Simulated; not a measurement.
# Sc3PdRu: one candidate structure, part 2 of 2

Aim: relax Sc3PdRu from this start, cubic perovskite type (Pm-3m, No. 221), and see where it ends.

DFT PBE, scalar-relativistic, plane waves, PAW.

### Step 4. Relaxing cell and atoms

input.yaml

```yaml
crystal:
  lattice:
    - [4.9023291962, 0.0, 0.0]
    - [0.0, 4.9023291962, 0.0]
    - [0.0, 0.0, 4.9023291962]
  atoms:
    - { symbol: Sc, position: [0.0, 0.5, 0.5] }
    - { symbol: Sc, position: [0.5, 0.0, 0.5] }
    - { symbol: Sc, position: [0.5, 0.5, 0.0] }
    - { symbol: Ru, position: [0.5, 0.5, 0.5] }
    - { symbol: Pd, position: [0.0, 0.0, 0.0] }
basis:
  ecutwfc: 420
kpoints:
  mp_grid: { grid: [8, 8, 8] }
hamiltonian:
  xc: pbe
scf:
  occupations: { method: gaussian, width: 0.1 }
output:
  forces: true
  stress: true
  eigenvalues: true
  write_density: true
  write_potential: true
  elf: true
  volumetric_format: npy
relax:
  adjacent_minimum: "off"
  f_tol: 0.01
  max_steps: 80
  cell: { stress_tol: 0.05 }
```

Launch:

```bash
dft run input.yaml --threads 1 --pin off --max-ram 2560MiB --backend cpu --events-out ev --progress --plain --runs-dir out
```

Output:

```text
Warning: RAYON_NUM_THREADS=1 ignored (pool sized by the plan → 1); use --threads N
Engine: dft, aarch64-unknown-linux-gnu
Pseudopotentials: kind: paw
Pseudopotential: Sc, paw, valence charge 11, recommended cutoff 420 eV (normal), Sc.paw
Pseudopotential: Ru, paw, valence charge 16, recommended cutoff 420 eV (normal), Ru.paw
Pseudopotential: Pd, paw, valence charge 18, recommended cutoff 420 eV (normal), Pd.paw
Functional definition: PBE
  parameter kappa = 0.804
  parameter beta = 0.06672455060314922
  exchange = pbe_x(kappa = kappa, mu = beta*pi^2/3)
  correlation = pbe_c(beta = beta)
Crystal: 5 atoms, lattice volume = 117.817 Å³
Basis set: ecut = 420 eV, 2325 PW (Γ), exchange–correlation on 72×72×72 points (8 copies of the dense FFT grid, shifted against one another)
Bands: 41, of which v1, the nominal top of the filled ones, is band 34 counted from 1 (33 counted from 0)
Symmetry: 48 space group operations
Space group: Pm-3m (ITA 221), of the structure as read, at distance tolerance 4.9e-5 Å
k-points: 35 of 512
Non-local potential: Sc, projectors of the file, l = 0: 3, l = 1: 2, l = 2: 3, l = 3: 1
Non-local potential: Ru, projectors of the file, l = 0: 3, l = 1: 2, l = 2: 2, l = 3: 1
Non-local potential: Pd, projectors of the file, l = 0: 2, l = 1: 2, l = 2: 2, l = 3: 1
PAW form: soft (Blöchl's): semilocal exchange-correlation on the pseudo side does not see the compensation charge
PAW one-centre angular grid: Sc, 590 points (default); XC on 64 Gauss nodes
PAW one-centre angular grid: Ru, 590 points (default); XC on 64 Gauss nodes
PAW one-centre angular grid: Pd, 590 points (default); XC on 64 Gauss nodes
Initial density: superposition of atomic densities (neutral atoms: chi_scale 0, normalization atom), corrected by the library's trained network
Initial wavefunctions: pseudopotential atomic-orbital guess
Functional: x = pbe(κ = 0.804, μ = 0.2195149727645171), c = pbe(β = 0.06672455060314922)
SCF iter   1: F=—  HF=-19259.431168 eV  |F-HF|=—  |Δ(HF+E_count)|=         —  Δρ=8.46e-3  dr2=1.12e-1  ethr=1.77e-3  ⟨swp⟩=4.2  Hψ=4813  notcnv=0
preconditioner: auto → Kerker (q_TF=auto, 2.483 Å⁻¹)  [metal: Δε(μ)=0.086 eV  Ē_g=3.432 eV  σ=0.100 eV  W_gap=0.42  n_scr=26 (ndim 8)  ℏωp=17.8 eV  f_vac=0.000  D(μ)=3.09/eV (n_scr^D=18)]
SCF iter   2: F=—  HF=-19259.418770 eV  |F-HF|=—  |Δ(HF+E_count)|=   1.24e-2  Δρ=2.83e-3  dr2=7.12e-3  ethr=1.67e-4  ⟨swp⟩=1.7  Hψ=1749  notcnv=0
SCF iter   3: F=—  HF=-19259.418553 eV  |F-HF|=—  |Δ(HF+E_count)|=   2.16e-4  Δρ=1.14e-3  dr2=9.28e-4  ethr=1.06e-5  ⟨swp⟩=2.0  Hψ=1712  notcnv=0
SCF iter   4: F=—  HF=-19259.418633 eV  |F-HF|=—  |Δ(HF+E_count)|=   7.92e-5  Δρ=2.77e-4  dr2=1.49e-4  ethr=1.38e-6  ⟨swp⟩=2.2  Hψ=2212  notcnv=0
SCF iter   5: F=—  HF=-19259.418624 eV  |F-HF|=—  |Δ(HF+E_count)|=   8.37e-6  Δρ=9.71e-5  dr2=1.31e-5  ethr=2.22e-7  ⟨swp⟩=2.1  Hψ=2016  notcnv=0
SCF iter   6: F=—  HF=-19259.418564 eV  |F-HF|=—  |Δ(HF+E_count)|=   6.04e-5  Δρ=4.78e-5  dr2=3.25e-6  ethr=1.95e-8  ⟨swp⟩=2.0  Hψ=1840  notcnv=0
SCF iter   7: F=—  HF=-19259.418563 eV  |F-HF|=—  |Δ(HF+E_count)|=   2.82e-7  Δρ=1.53e-5  dr2=4.18e-7  ethr=4.84e-9  ⟨swp⟩=2.0  Hψ=2311  notcnv=0
SCF iter   8: F=-19259.418563 eV  HF=-19259.418563 eV  |F-HF|=3.90e-8  |Δ(HF+E_count)|=   3.09e-8  Δρ=5.17e-6  dr2=4.72e-8  ethr=1.49e-10  ⟨swp⟩=11.1  Hψ=8641  notcnv=0
SCF 1 converged in 8 iterations: F = -19259.418563 eV  dr2 = 4.72e-8
relax step   1: F+E_penalty+E_count = -19259.41856340 eV  Δ(F+E_penalty+E_count) = +0.000e0 eV  max|allowed force component| = 3.739e-29 eV/Å  Δτ_max = 0.0000 Å  P = +0.172 GPa  Ω = 117.817 Å³  (8 SCF iters, dr2 threshold 1.00e-7 eV, accepted)
Crystal: 5 atoms, lattice volume = 118.127 Å³
Initial density: handed on by an earlier stage of this run
Initial wavefunctions: those handed on with the density
iter 1 solved again at ethr=2.08e-6 eV; its pass at ethr=3.10e-3 eV (dr2=1.39e-3 eV) is discarded
SCF iter   1: F=—  HF=-19259.418887 eV  |F-HF|=—  |Δ(HF+E_count)|=         —  Δρ=7.20e-4  dr2=1.49e-3  ethr=2.08e-6  ⟨swp⟩=2.0  Hψ=5269  notcnv=0
preconditioner: auto → Kerker (q_TF=auto, 2.482 Å⁻¹)  [metal: Δε(μ)=0.099 eV  Ē_g=3.463 eV  σ=0.100 eV  W_gap=0.46  n_scr=26 (ndim 8)  ℏωp=17.8 eV  f_vac=0.000  D(μ)=3.00/eV (n_scr^D=18)]
SCF iter   2: F=—  HF=-19259.418750 eV  |F-HF|=—  |Δ(HF+E_count)|=   1.37e-4  Δρ=2.77e-4  dr2=3.14e-4  ethr=2.08e-6  ⟨swp⟩=1.5  Hψ=1465  notcnv=0
SCF iter   3: F=—  HF=-19259.418707 eV  |F-HF|=—  |Δ(HF+E_count)|=   4.33e-5  Δρ=6.84e-5  dr2=2.21e-5  ethr=4.68e-7  ⟨swp⟩=1.9  Hψ=1612  notcnv=0
SCF iter   4: F=—  HF=-19259.418642 eV  |F-HF|=—  |Δ(HF+E_count)|=   6.46e-5  Δρ=1.74e-5  dr2=5.58e-7  ethr=3.31e-8  ⟨swp⟩=2.0  Hψ=1884  notcnv=0
SCF iter   5: F=—  HF=-19259.418642 eV  |F-HF|=—  |Δ(HF+E_count)|=   8.69e-8  Δρ=8.81e-6  dr2=1.62e-7  ethr=8.34e-10  ⟨swp⟩=2.0  Hψ=2338  notcnv=0
SCF iter   6: F=-19259.418642 eV  HF=-19259.418642 eV  |F-HF|=3.42e-10  |Δ(HF+E_count)|=   1.51e-8  Δρ=2.32e-6  dr2=8.03e-9  ethr=1.11e-10  ⟨swp⟩=7.3  Hψ=7466  notcnv=0
SCF 2 converged in 6 iterations: F = -19259.418642 eV  dr2 = 8.03e-9
relax step   2: F+E_penalty+E_count = -19259.41864196 eV  Δ(F+E_penalty+E_count) = -7.856e-5 eV  max|allowed force component| = 1.189e-28 eV/Å  Δτ_max = 0.0000 Å  P = -0.021 GPa  Ω = 118.127 Å³  energy of the carried Pulay correction = -6.763e-5 eV  (6 SCF iters, dr2 threshold 7.40e-8 eV, accepted)
Initial wavefunctions: pseudopotential atomic-orbital guess (no wavefunctions were taken with the density)
iter 1 solved again at ethr=7.27e-8 eV; its pass at ethr=3.10e-3 eV (dr2=4.87e-5 eV) is discarded
SCF iter   1: F=—  HF=-19259.418780 eV  |F-HF|=—  |Δ(HF+E_count)|=         —  Δρ=6.08e-6  dr2=1.37e-8  ethr=7.27e-8  ⟨swp⟩=3.6  Hψ=8875  notcnv=0
preconditioner: auto → Kerker (q_TF=auto, 2.482 Å⁻¹)  [metal: Δε(μ)=0.095 eV  Ē_g=3.456 eV  σ=0.100 eV  W_gap=0.44  n_scr=26 (ndim 8)  ℏωp=17.8 eV  f_vac=0.000  D(μ)=3.01/eV (n_scr^D=18)]
SCF iter   2: F=—  HF=-19259.418718 eV  |F-HF|=—  |Δ(HF+E_count)|=   6.17e-5  Δρ=3.42e-6  dr2=5.15e-9  ethr=2.04e-11  ⟨swp⟩=2.5  Hψ=2777  notcnv=0
SCF iter   3: F=—  HF=-19259.418718 eV  |F-HF|=—  |Δ(HF+E_count)|=   2.18e-9  Δρ=5.87e-7  dr2=6.87e-10  ethr=7.69e-12  ⟨swp⟩=2.2  Hψ=2551  notcnv=0
SCF iter   4: F=—  HF=-19259.418718 eV  |F-HF|=—  |Δ(HF+E_count)|=  3.64e-11  Δρ=2.57e-7  dr2=1.36e-10  ethr=1.02e-12  ⟨swp⟩=1.3  Hψ=1460  notcnv=0
iter 5 did not close the SCF: its close was put off for the readings that it lacked (scf_convergence_deferred on its scf_iter line)
SCF iter   5: F=-19259.418718 eV  HF=-19259.418718 eV  |F-HF|=1.46e-11  |Δ(HF+E_count)|=  3.64e-12  Δρ=6.91e-8  dr2=8.17e-12  ethr=1.00e-12  ⟨swp⟩=1.2  Hψ=1444  notcnv=0
SCF iter   6: F=-19259.418718 eV  HF=-19259.418718 eV  |F-HF|=7.28e-12  |Δ(HF+E_count)|=  7.28e-12  Δρ=2.13e-8  dr2=4.85e-13  ethr=1.00e-12  ⟨swp⟩=4.3  Hψ=5813  notcnv=0
SCF 3 converged in 6 iterations: F = -19259.418718 eV  dr2 = 4.85e-13
relax step   3: F+E_penalty+E_count = -19259.41871795 eV  Δ(F+E_penalty+E_count) = -7.599e-5 eV  max|allowed force component| = 1.534e-28 eV/Å  Δτ_max = 0.0000 Å  P = -0.021 GPa  Ω = 118.127 Å³  stress off target by 2.13e-2 GPa  SCF on the basis re-selected at this cell (its energy is not comparable with the rows above)  (6 SCF iters)
basis re-selected at this cell: Δ(F+E_penalty+E_count) = -7.599e-5 eV, ΔP = -0.001 GPa vs the last step (what re-selecting the basis moved, of the pressure what is left beyond the Pulay correction that the steps carried, after the strain that the cell walked since its last selection, with what the two solves' SCF thresholds leave and, on support functions, any second-order correction that the steps lacked; it is no measure of the basis error at this ecutwfc). This SCF's stress stands 2.13e-2 GPa from its target on what of the cell is left free (relax.cell.stress_tol is 5.00e-2 GPa) and its largest allowed force component is 1.53e-28 eV/Å (relax.f_tol is 1.00e-2 eV/Å): within both
SCF converged after 6 iterations
Free energy (F): -19259.418718 eV
Harris-Foulkes:  -19259.418718 eV  (|F-HF|=7.28e-12)
Internal energy: -19259.403675 eV  (E = F + TS)
E sigma→0 (E₀):  -19259.411196 eV
Entropy (-TS):   -0.015043 eV (-3.009 meV/atom)
Fermi energy:    10.530834 eV
--- Per-component energies (eV) ---
  E_band       = -1025.820673
  E_kinetic    = 1817.899766
  E_local      = -7584.311723  (includes V_loc(G=0)·N_el)
  E_nonlocal   = 812.746767
  E_hartree    = 2834.902413
  E_xc         = -671.777332
  E_vxc        = -837.462726  (∫ρ·V_xc dr)
  E_paw        = -10080.338959  (= ΣΔE_a)
  E_vpaw       = -904.497678  (= ΣTr[D̂ρ^β])
  E_aug_tail   = 0.000082  (compensation charges beyond the density's cutoff)
  E_ewald      = -6388.524688
  E_smearing   = -0.015043  (= −TS)
  E_closure    = 0.000000  (closes the sum)
  Σ components = -19259.418718   (vs F -19259.418718, Δ=0.00e0)
--- Forces (eV/Å), atoms counted from 1 ---
  atom   1  Sc     0.00000000     0.00000000     0.00000000
  atom   2  Sc    -0.00000000     0.00000000    -0.00000000
  atom   3  Sc    -0.00000000    -0.00000000    -0.00000000
  atom   4  Ru    -0.00000000     0.00000000     0.00000000
  atom   5  Pd     0.00000000     0.00000000     0.00000000
  max |Σ_I F_I| component: 3.27e-28 eV/Å
--- Stress (GPa, compression-positive) ---
       -0.021264       0.000000       0.000000
        0.000000      -0.021264      -0.000000
        0.000000      -0.000000      -0.021264
  P = ⅓ Tr σ = -0.0213 GPa (-0.213 kbar)
--- Band table (eV; the first three rows and the last of 35) ---
  k-point 0: bands = ["-73.1025", "-61.5071", "-39.3097", "-39.2877", "-39.2877", "-38.8359", "-38.8359", "-38.8359", "-31.6730", "-31.6730", "-31.6730", "-17.9901", "-17.9901", "-17.9901", "-17.9514", "-17.9514", "-17.9514", "-17.7813", "-17.7813", "-17.7813", "5.3320", "7.0738", "7.0738", "7.0738", "7.2186", "7.2186", "8.1910", "8.1910", "8.7213", "8.7213", "8.7213", "8.8022", "11.2321", "11.2321", "11.8117", "11.8117", "11.8117", "12.7304", "12.7304", "12.7304", "13.5903"]
  k-point 1: bands = ["-73.1025", "-61.5070", "-39.3096", "-39.2897", "-39.2877", "-38.8359", "-38.8359", "-38.8359", "-31.6730", "-31.6730", "-31.6665", "-17.9892", "-17.9883", "-17.9883", "-17.9525", "-17.9525", "-17.9517", "-17.7987", "-17.7825", "-17.7825", "5.4479", "7.0938", "7.1384", "7.1384", "7.2300", "7.3229", "8.2124", "8.2257", "8.6994", "8.7109", "8.7109", "8.8224", "10.9080", "11.2760", "11.6482", "11.6482", "11.8227", "12.7097", "12.7366", "12.7366", "13.4972"]
  k-point 2: bands = ["-73.1025", "-61.5070", "-39.3093", "-39.2946", "-39.2877", "-38.8359", "-38.8359", "-38.8358", "-31.6729", "-31.6729", "-31.6507", "-17.9861", "-17.9835", "-17.9835", "-17.9555", "-17.9555", "-17.9523", "-17.8416", "-17.7855", "-17.7855", "5.7723", "7.1450", "7.2565", "7.3126", "7.3126", "7.5106", "8.2666", "8.3171", "8.6436", "8.6696", "8.6696", "8.9333", "10.3027", "11.4010", "11.4010", "11.4096", "11.8082", "12.4621", "12.4621", "12.6609", "13.2226"]
  k-point 34: bands = ["-73.1025", "-61.5067", "-39.3076", "-39.3076", "-39.3076", "-38.8360", "-38.8360", "-38.8360", "-31.6279", "-31.6279", "-31.6279", "-18.0296", "-18.0296", "-18.0296", "-18.0071", "-17.9023", "-17.9023", "-17.9023", "-17.8604", "-17.8604", "7.9646", "7.9646", "7.9646", "8.1806", "8.1806", "8.1806", "8.6653", "8.7868", "8.7868", "9.2405", "9.2405", "9.9908", "10.0056", "10.0056", "10.0056", "11.6104", "11.6104", "11.6104", "11.8012", "11.8012", "11.8012"]
--- Relaxed structure (2 steps of the walk, 2 accepted, 1 SCFs on fresh bases) ---
  F+E_penalty+E_count = -19259.41871795 eV   max|allowed force component| = 1.534e-28 eV/Å   (the final SCF, on the basis selected at the relaxed cell)
  cell:  # Å, volume = 118.1273 Å³
    - [4.906631629084066, 1.925929944387236e-34, 5.617295671129437e-35]
    - [1.925929944387236e-34, 4.906631629084066, 0.0]
    - [-8.024708101613482e-36, 2.407412430484045e-35, 4.906631629084066]
  atoms:
    - { symbol: Sc, position: [3.6319105445338485e-37, 0.49999999999999994, 0.49999999999999994] }
    - { symbol: Sc, position: [0.49999999999999994, -2.0461467856530983e-38, 0.49999999999999994] }
    - { symbol: Sc, position: [0.49999999999999994, 0.49999999999999994, -2.0461467856528978e-38] }
    - { symbol: Ru, position: [0.49999999999999994, 0.49999999999999994, 0.49999999999999994] }
    - { symbol: Pd, position: [-9.668043562209815e-37, 1.3299954106743663e-37, 5.1153669641321773e-39] }
```

Wall time 34 s (1 thread of Arm Neoverse V1, shared host); peak memory 0.47 GiB.

The steps of the relaxation:

```
step  E - E(step 1) (eV/cell)  largest force component (eV/Å)  pressure (GPa)  volume (Å³)
   1                   0.0000                          0.0000            0.17       117.82
   2                  -0.0001                          0.0000           -0.02       118.13
   3                  -0.0002                          0.0000           -0.02       118.13
```

Step 1 is the start. Step 3 repeats the geometry before it on a plane-wave basis chosen anew for that cell, so its energy need not be comparable with the rows above.

|  | before | after | change |
| --- | --- | --- | --- |
| a (Å) | 4.902 | 4.907 | +0.1 % |
| b (Å) | 4.902 | 4.907 | +0.1 % |
| c (Å) | 4.902 | 4.907 | +0.1 % |
| volume (Å³/atom) | 23.56 | 23.63 | +0.3 % |
| shortest distance (Å) | 2.451 | 2.453 | +0.1 % |
| space group (0.01 Å) | Pm-3m | Pm-3m | same |

Forces and stress were held to the start's 48 operations: a distortion of lower symmetry was not tested.

Density in a lattice plane of the grid's cell (edges 4.91 and 4.91 Å, at 0.500 of the third edge), which holds Sc and Ru.

Values in e/Å³, 12 rows by 12 columns:
```
 0.05  0.05  0.06  0.10  0.58  3.33  5.52  3.33  0.58  0.10  0.06  0.05
 0.06  0.06  0.07  0.11  0.22  0.67  1.15  0.67  0.22  0.11  0.07  0.06
 0.11  0.10  0.11  0.15  0.24  0.39  0.50  0.39  0.24  0.15  0.11  0.10
 1.06  0.58  0.22  0.24  0.45  1.20  1.99  1.20  0.45  0.24  0.22  0.58
 5.46  3.33  0.67  0.39  1.20  4.83  7.54  4.83  1.20  0.39  0.67  3.33
 7.38  5.52  1.15  0.50  1.99  7.54 10.02  7.54  1.99  0.50  1.15  5.52
 5.46  3.33  0.67  0.39  1.20  4.83  7.54  4.83  1.20  0.39  0.67  3.33
 1.06  0.58  0.22  0.24  0.45  1.20  1.99  1.20  0.45  0.24  0.22  0.58
 0.11  0.10  0.11  0.15  0.24  0.39  0.50  0.39  0.24  0.15  0.11  0.10
 0.06  0.06  0.07  0.11  0.22  0.67  1.15  0.67  0.22  0.11  0.07  0.06
 0.05  0.05  0.06  0.10  0.58  3.33  5.52  3.33  0.58  0.10  0.06  0.05
 0.05  0.05  0.06  0.11  1.06  5.46  7.38  5.46  1.06  0.11  0.06  0.05
```
Columns run along the first of these edges and rows up along the second, over one cell in 12 and 12 even steps from the bottom left corner. Atoms in the plane (fractional): Sc at (0.00, 0.50), Sc at (0.50, 1.00), Ru at (0.50, 0.50).

ELF in the same plane.

Ten even steps from ' ' (0.06) to '@' (0.74):
```
------::..    ..++@@@@**==**@@@@++..    ..::----
------::::..    ::**@@@@%%@@@@**::    ..::::----
::::::::::::..    ::++**##**++::    ..::::::::::
      ..::----::......::::::......::----::..    
        ..==++++==--------------==++++==..      
--::..  ..--==++==--====++====--==++==--..  ..::
%%%%**::..::--==--==++######++==--==--::..::**%%
@@@@@@##::..----==**%%%%@@%%%%**==----..::##@@@@
--**@@@@++::--==**%%%%##**##%%%%**==--::++@@@@**
  --%%@@++::--==**%%%%++--++%%%%**==--::++@@%%--
--**@@@@++::--==**%%%%##**##%%%%**==--::++@@@@**
@@@@@@##::..----==**%%%%@@%%%%**==----..::##@@@@
%%%%**::..::--==--==++######++==--==--::..::**%%
--::..  ..--==++==--====++====--==++==--..  ..::
        ..==++++==--------------==++++==..      
      ..::----::......::::::......::----::..    
::::::::::::..    ::++**##**++::    ..::::::::::
------::::..    ::**@@@@%%@@@@**::    ..::::----
------::..    ..++@@@@**==**@@@@++..    ..::----
------::..    ..##@@##::  ::##@@##..    ..::----
```
Columns run along the first of these edges and rows up along the second, over one cell in 24 and 20 even steps from the bottom left corner. Atoms in the plane (fractional): Sc at (0.00, 0.50), Sc at (0.50, 1.00), Ru at (0.50, 0.50).

Both are smooth fields of the valence electrons: close to the nuclei they are not physical.

Maxima of ELF outside the ion cores: 0.49 between the atoms, 1.8 Å from Ru.

### Step 5. Changing settings: eigensolver.kind davidson

input.yaml, as its differences from that of step 4:

```diff
@@ -19,10 +19,7 @@
   occupations: { method: gaussian, width: 0.1 }
+  eigensolver: { kind: davidson }
 output:
   forces: true
+  eigenvalues: true
   stress: true
-  eigenvalues: true
-  write_density: true
-  write_potential: true
-  elf: true
-  volumetric_format: npy
 relax:
```

Launch:

```bash
dft run input.yaml --threads 1 --pin off --max-ram 2560MiB --backend cpu --events-out ev --progress --plain --runs-dir out
```

Output, cut to the lines that bear on the results:

```text
Warning: RAYON_NUM_THREADS=1 ignored (pool sized by the plan → 1); use --threads N
[...]
Pseudopotentials: kind: paw
Pseudopotential: Sc, paw, valence charge 11, recommended cutoff 420 eV (normal), Sc.paw
Pseudopotential: Ru, paw, valence charge 16, recommended cutoff 420 eV (normal), Ru.paw
Pseudopotential: Pd, paw, valence charge 18, recommended cutoff 420 eV (normal), Pd.paw
Functional definition: PBE
[...]
Crystal: 5 atoms, lattice volume = 117.817 Å³
Basis set: ecut = 420 eV, 2325 PW (Γ), exchange–correlation on 72×72×72 points (8 copies of the dense FFT grid, shifted against one another)
Bands: 41, of which v1, the nominal top of the filled ones, is band 34 counted from 1 (33 counted from 0)
Symmetry: 48 space group operations
Space group: Pm-3m (ITA 221), of the structure as read, at distance tolerance 4.9e-5 Å
k-points: 35 of 512
[...]
--- Stress (GPa, compression-positive) ---
       -0.021035       0.000000      -0.000000
        0.000000      -0.021035      -0.000000
       -0.000000      -0.000000      -0.021035
  P = ⅓ Tr σ = -0.0210 GPa (-0.210 kbar)
--- Band table (eV; the first three rows and the last of 35) ---
[...]
--- Relaxed structure (2 steps of the walk, 2 accepted, 1 SCFs on fresh bases) ---
  F+E_penalty+E_count = -19259.41871808 eV   max|allowed force component| = 1.430e-29 eV/Å   (the final SCF, on the basis selected at the relaxed cell)
  cell:  # Å, volume = 118.1269 Å³
    - [4.906626385943328, -4.012354050806741e-35, -3.209883240645393e-35]
    - [-4.012354050806741e-35, 4.906626385943328, 0.0]
    - [-3.209883240645393e-35, 0.0, 4.906626385943328]
  atoms:
    - { symbol: Sc, position: [3.0180665088379825e-37, 0.5, 0.5] }
    - { symbol: Sc, position: [0.5, -1.5346100892396567e-38, 0.5] }
    - { symbol: Sc, position: [0.5, 0.5, -4.092293571305729e-38] }
    - { symbol: Ru, position: [0.5, 0.5, 0.5] }
    - { symbol: Pd, position: [-6.189594026599935e-37, 1.3811490803156879e-37, 8.696123839024703e-38] }
```

Wall time 43 s (1 thread of Arm Neoverse V1, shared host); peak memory 0.45 GiB.

| run | ending | energy change | pressure (GPa) | gap (eV) | force (eV/Å) | cycles | time |
| --- | --- | --- | --- | --- | --- | --- | --- |
| step 4 | converged | 0 | 0.0 | 0.00 | 0.00 | - | 34 s |
| variant | converged | 0.0 meV/atom | 0.0 | 0.00 | 0.00 | - | 43 s |

With the changed solver the energy agrees within 0.5 meV/atom.

### Step 6. Results

This closing draws on all 2 parts. Changes of volume or cell count from the first structure of part 1.

Formation energies count from the elements, computed with the same settings in runs not shown here.

```
                          quantity                                                                      value
                              cell  a = 4.907 Å, b = 4.907 Å, c = 4.907 Å, α = 90.00°, β = 90.00°, γ = 90.00°
                       space group                                                            Pm-3m (No. 221)
                            volume                                                              23.63 Å³/atom
                   gap on the mesh                                                               none (metal)
formation energy from the elements                                                             -0.088 eV/atom
```

In words: The space group stayed Pm-3m, and from the first guess the volume went from 16.14 to 23.63 Å³/atom. With -0.09 eV/atom it lies under the elements, which doesn't yet make it stable against other compounds of them.
